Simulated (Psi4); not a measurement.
# SiHCl2OF (SMILES O[Si](F)(Cl)Cl) at B3LYP/6-31G(d) (Cartesian functions)

Aim: the vertical singlet–triplet gap of SiHCl2OF at B3LYP/6-31G* (Cartesian functions), from 2 runs. 

The calculation is run with Psi4 1.11.

### Step 1. Starting point

The species is SiHCl2OF (6 atoms), meant as a singlet with charge 0. SMILES: `O[Si](F)(Cl)Cl`. Geometry: relaxed at PBE0-D4/def2-TZVP. This is one conformer, not always the lowest.

Bond lengths: O1–Si2 1.612 Å, Si2–F3 1.579 Å, Si2–Cl4 2.026 Å, Si2–Cl5 2.011 Å, O1–H6 0.959 Å. Angles: O1–Si2–F3 111.1°, O1–Si2–Cl4 111.7°, O1–Si2–Cl5 107.8°, F3–Si2–Cl4 106.6°, F3–Si2–Cl5 108.3°, Cl4–Si2–Cl5 111.3°, Si2–O1–H6 118.9°.

### Step 2. Energy and gradient at B3LYP/6-31G(d) (Cartesian functions)

File cl2fhosi.json:

```json
{
  "schema_name": "qcschema_input",
  "schema_version": 1,
  "molecule": {
    "schema_name": "qcschema_molecule",
    "schema_version": 2,
    "symbols": ["O", "Si", "F", "Cl", "Cl", "H"],
    "geometry": [-0.95941395, 0.85736874, 2.12121757, 0.41479488, 0.02532233, -0.46751824, 2.9918144, -1.37326397, 0.08390384, -1.74100468, -2.40543238, -2.49368259, 1.16785075, 3.18210982, -2.44625047, -1.79448393, -0.40723598, 3.11521352],
    "molecular_charge": 0,
    "molecular_multiplicity": 1,
    "fix_symmetry": "c1"
  },
  "driver": "gradient",
  "model": {
    "method": "b3lyp",
    "basis": "6-31G*"
  },
  "keywords": {
    "reference": "rks",
    "puream": false,
    "e_convergence": 1e-09,
    "d_convergence": 1e-08,
    "scf_type": "pk",
    "dft_radial_points": 99,
    "dft_spherical_points": 590,
    "scf_properties": ["MAYER_INDICES", "LOWDIN_CHARGES", "MULLIKEN_CHARGES"]
  }
}
```

The run is started by

```sh
$ psi4 --qcschema cl2fhosi.json -n 1 --memory 2200MB
```

stdout:

```text
[...]
  Running in c1 symmetry.
[...]
  Nuclear repulsion =  382.547113833674928
[...]
  Multiplicity = 1
[...]
  Nalpha       = 33
  Nbeta        = 33
[...]
    Number of basis functions: 89
[...]
   @RKS iter   1: -1385.55723666101426    1.55570e-02   8.31502e-03 DIIS/ADIIS
[...]
   @RKS iter  12: -1385.75735390467207    6.82121e-13   2.26765e-09 DIIS
[...]
    Orbital Energies [Eh]
    ---------------------
    Doubly Occupied:
       1A   -101.561973     2A   -101.560144     3A    -66.269438
       4A    -24.723027     5A    -19.196670     6A     -9.482064
       7A     -9.480200     8A     -7.243357     9A     -7.241699
      10A     -7.237143    11A     -7.236916    12A     -7.235103
      13A     -7.235022    14A     -5.406247    15A     -3.766311
      16A     -3.765901    17A     -3.764903    18A     -1.218110
      19A     -1.055119    20A     -0.868174    21A     -0.846128
      22A     -0.607357    23A     -0.541978    24A     -0.486039
      25A     -0.481750    26A     -0.454643    27A     -0.423356
      28A     -0.397886    29A     -0.386697    30A     -0.369568
      31A     -0.350253    32A     -0.345846    33A     -0.339088
[...]
  @RKS Final Energy: -1385.75735390467207
   => Energetics <=
    Nuclear Repulsion Energy =            382.5471138336749277
    One-Electron Energy =               -2677.7419804638229834
    Two-Electron Energy =                 987.6596910046557696
    DFT Exchange-Correlation Energy =     -78.2221782791795732
    Empirical Dispersion Energy =           0.0000000000000000
    VV10 Nonlocal Energy =                  0.0000000000000000
    Total Energy =                      -1385.7573539046720725
[...]
 Multipole Moments:
 ------------------------------------------------------------------------------------
     Multipole            Electronic (a.u.)      Nuclear  (a.u.)        Total (a.u.)
 ------------------------------------------------------------------------------------
 L = 1.  Multiply by 2.5417464519 to convert [e a0] to [Debye]
 Dipole X            :          1.4462850           -1.8802317           -0.4339467
 Dipole Y            :         -0.5739731            0.2176149           -0.3563582
 Dipole Z            :         -2.2694561            2.8439366            0.5744805
 Magnitude           :                                                    0.8033235
[...]
  Mulliken Charges: (a.u.)
   Center  Symbol    Alpha    Beta     Spin     Total
       1     O     4.31816  4.31816  0.00000 -0.63631
       2    SI     6.55007  6.55007  0.00000  0.89986
       3     F     4.65917  4.65917  0.00000 -0.31834
       4    CL     8.60455  8.60455  0.00000 -0.20911
       5    CL     8.59063  8.59063  0.00000 -0.18126
       6     H     0.27742  0.27742  0.00000  0.44516
   Total alpha = 33.00000, Total beta = 33.00000, Total charge =  0.00000
  Lowdin Charges: (a.u.)
   Center  Symbol    Alpha    Beta     Spin     Total
[...]
  -Total Gradient:
     Atom            X                  Y                   Z
    ------   -----------------  -----------------  -----------------
       1        0.002717650302    -0.010026129753    -0.006409932497
       2        0.001234134535    -0.000864145909     0.002972808601
       3       -0.012596610450     0.006967736963    -0.002489378300
       4        0.006246330431     0.006550913329     0.005596847530
       5       -0.001671834741    -0.008696116611     0.005335315417
       6        0.004065578679     0.006062690901    -0.004988711485
[...]
```

The result, in JSON:

```text
{
 "driver": "gradient",
 "model": {
  "method": "b3lyp",
  "basis": "6-31G*"
 },
 "success": true,
 "return_result": [0.0027176503018739805, -0.010026129753407054, -0.006409932497318506, 0.0012341345353822698, -0.00086414590898066, 0.0029728086011888387, -0.012596610450308354, 0.006967736962526783, -0.0024893782996420616, 0.0062463304307296685, 0.00655091332946342, 0.005596847530044927, -0.0016718347409360595, -0.00869611661053224, 0.0053353154172860046, 0.004065578678642462, 0.006062690900605711, -0.004988711484576108],
 "properties": {
  "calcinfo_nbasis": 89,
  "calcinfo_nmo": 89,
  "calcinfo_nalpha": 33,
  "calcinfo_nbeta": 33,
  "calcinfo_natom": 6,
  "nuclear_repulsion_energy": 382.5471138336749,
  "return_energy": -1385.757353904672,
  "return_gradient": [0.0027176503018739805, -0.010026129753407054, -0.006409932497318506, 0.0012341345353822698, -0.00086414590898066, 0.0029728086011888387, -0.012596610450308354, 0.006967736962526783, -0.0024893782996420616, 0.0062463304307296685, 0.00655091332946342, 0.005596847530044927, -0.0016718347409360595, -0.00869611661053224, 0.0053353154172860046, 0.004065578678642462, 0.006062690900605711, -0.004988711484576108],
  "scf_one_electron_energy": -2677.741980463823,
  "scf_two_electron_energy": 987.6596910046558,
  "scf_xc_energy": -78.22217827917957,
  "scf_dipole_moment": [-0.4339466929022626, -0.35635818561425525, 0.5744804633202545],
  "scf_total_energy": -1385.757353904672,
  "scf_total_gradient": [0.0027176503018739805, -0.010026129753407054, -0.006409932497318506, 0.0012341345353822698, -0.00086414590898066, 0.0029728086011888387, -0.012596610450308354, 0.006967736962526783, -0.0024893782996420616, 0.0062463304307296685, 0.00655091332946342, 0.005596847530044927, -0.0016718347409360595, -0.00869611661053224, 0.0053353154172860046, 0.004065578678642462, 0.006062690900605711, -0.004988711484576108],
  "scf_iterations": 12
 }
}
```

Wall time 12 s (1 thread of Intel Xeon 6975P-C (Granite Rapids), shared host); peak memory 1 GiB.

### Step 3. The triplet

File cl2fhosi.dat:

```
memory 2200 MB

molecule mol {
  0 3
  O     -0.507700     0.453700     1.122500
  Si     0.219500     0.013400    -0.247400
  F      1.583200    -0.726700     0.044400
  Cl    -0.921300    -1.272900    -1.319600
  Cl     0.618000     1.683900    -1.294500
  H     -0.949600    -0.215500     1.648500
  units angstrom
  symmetry c1
}

set {
  reference uks
  puream false
  e_convergence 1e-09
  d_convergence 1e-08
  scf_type pk
  dft_radial_points 99
  dft_spherical_points 590
  maxiter 100
}

energy_value, wavefunction = gradient("b3lyp/6-31G*", return_wfn=True)
oeprop(wavefunction, "QUADRUPOLE", "MAYER_INDICES", "LOWDIN_CHARGES", title="B3LYP")
```

The run is started by

```sh
$ psi4 -n 1 cl2fhosi.dat cl2fhosi.out
```

cl2fhosi.out:

```text
[...]
  Running in c1 symmetry.
[...]
  Nuclear repulsion =  382.547113407934091
[...]
  Multiplicity = 3
[...]
  Nalpha       = 34
  Nbeta        = 32
[...]
    Number of basis functions: 89
[...]
   @UKS iter   1: -1385.21587412662893    3.56920e-01   9.00355e-03 DIIS/ADIIS
[...]
   @UKS iter  27: -1385.46568391533788   -9.09495e-12   8.35446e-09 DIIS
[...]
   @S^2 Observed:                2.004048697E+00
[...]
    Orbital Energies [Eh]
    ---------------------
    Alpha Occupied:
       1A   -101.592793     2A   -101.589739     3A    -66.201666
       4A    -24.701184     5A    -19.197390     6A     -9.513021
       7A     -9.510110     8A     -7.276307     9A     -7.273323
      10A     -7.270855    11A     -7.267914    12A     -7.265271
      13A     -7.262445    14A     -5.350850    15A     -3.710068
      16A     -3.707916    17A     -3.707432    18A     -1.199544
      19A     -1.057861    20A     -0.898183    21A     -0.880083
      22A     -0.605089    23A     -0.534790    24A     -0.488913
      25A     -0.479861    26A     -0.446364    27A     -0.428521
      28A     -0.416218    29A     -0.405058    30A     -0.396462
      31A     -0.384965    32A     -0.369704    33A     -0.366535
      34A     -0.055788
[...]
  @UKS Final Energy: -1385.46568391533788
   => Energetics <=
    Nuclear Repulsion Energy =            382.5471134079340914
    One-Electron Energy =               -2677.5030367255526471
    Two-Electron Energy =                 987.7031009558833148
    DFT Exchange-Correlation Energy =     -78.2128615536022664
    Empirical Dispersion Energy =           0.0000000000000000
    VV10 Nonlocal Energy =                  0.0000000000000000
    Total Energy =                      -1385.4656839153378769
  UHF NO Occupations:
  HONO-2 :   32  A 1.9991148
  HONO-1 :   33  A 1.0000000
[...]
  -Total Gradient:
     Atom            X                  Y                   Z
    ------   -----------------  -----------------  -----------------
       1        0.012057043531    -0.028398941599    -0.030403407920
       2       -0.019304291462     0.013539731786    -0.039674180248
       3       -0.034392665982     0.017902635349    -0.013623863717
       4        0.059245576178     0.070569392015     0.053536306307
       5       -0.027899895253    -0.092516134793     0.053930710048
       6        0.010289206614     0.018898413613    -0.023747329212
[...]
 Multipole Moments:
 ------------------------------------------------------------------------------------
     Multipole            Electronic (a.u.)      Nuclear  (a.u.)        Total (a.u.)
 ------------------------------------------------------------------------------------
 L = 1.  Multiply by 2.5417464519 to convert [e a0] to [Debye]
 Dipole X            :          1.4720103           -1.8802317           -0.4082214
 Dipole Y            :         -0.4217502            0.2176149           -0.2041353
 Dipole Z            :         -2.6751828            2.8439366            0.1687538
 Magnitude           :                                                    0.4866146
 L = 2.  Multiply by 1.3450342976 to convert [e a0^2] to [Debye ang]
 Quadrupole XX       :       -202.3394575          165.5498512          -36.7896063
 Quadrupole XY       :        -88.2397308           90.1165990            1.8768682
[...]
```

Wall time 28 s (1 thread of Intel Xeon 6975P-C (Granite Rapids), shared host); peak memory 1 GiB.

### Step 4. Summary of results

At B3LYP/6-31G* (Cartesian functions):

| quantity | value |
| --- | --- |
| singlet: total energy | -1385.75735 Eh |
| singlet: dipole moment | 2.04 D |
| singlet: HOMO energy | -9.23 eV |
| singlet: LUMO energy | 0.05 eV |
| singlet: HOMO–LUMO gap | 9.28 eV |
| singlet: largest force on an atom | 0.751 eV/Å |
| triplet: total energy | -1385.46568 Eh |
| triplet: dipole moment | 1.24 D |
| triplet: HOMO energy (highest over α and β) | -1.52 eV |
| triplet: ⟨S²⟩ | 2.004 |
| triplet: largest force on an atom | 5.690 eV/Å |
| vertical energy of the triplet above the singlet | 7.937 eV |

**Reading.** At this shape the triplet lies 7.94 eV (766 kJ/mol) above the singlet. The largest force (singlet) is 0.75 eV/Å: the shape isn't a stationary point for this species at this level.
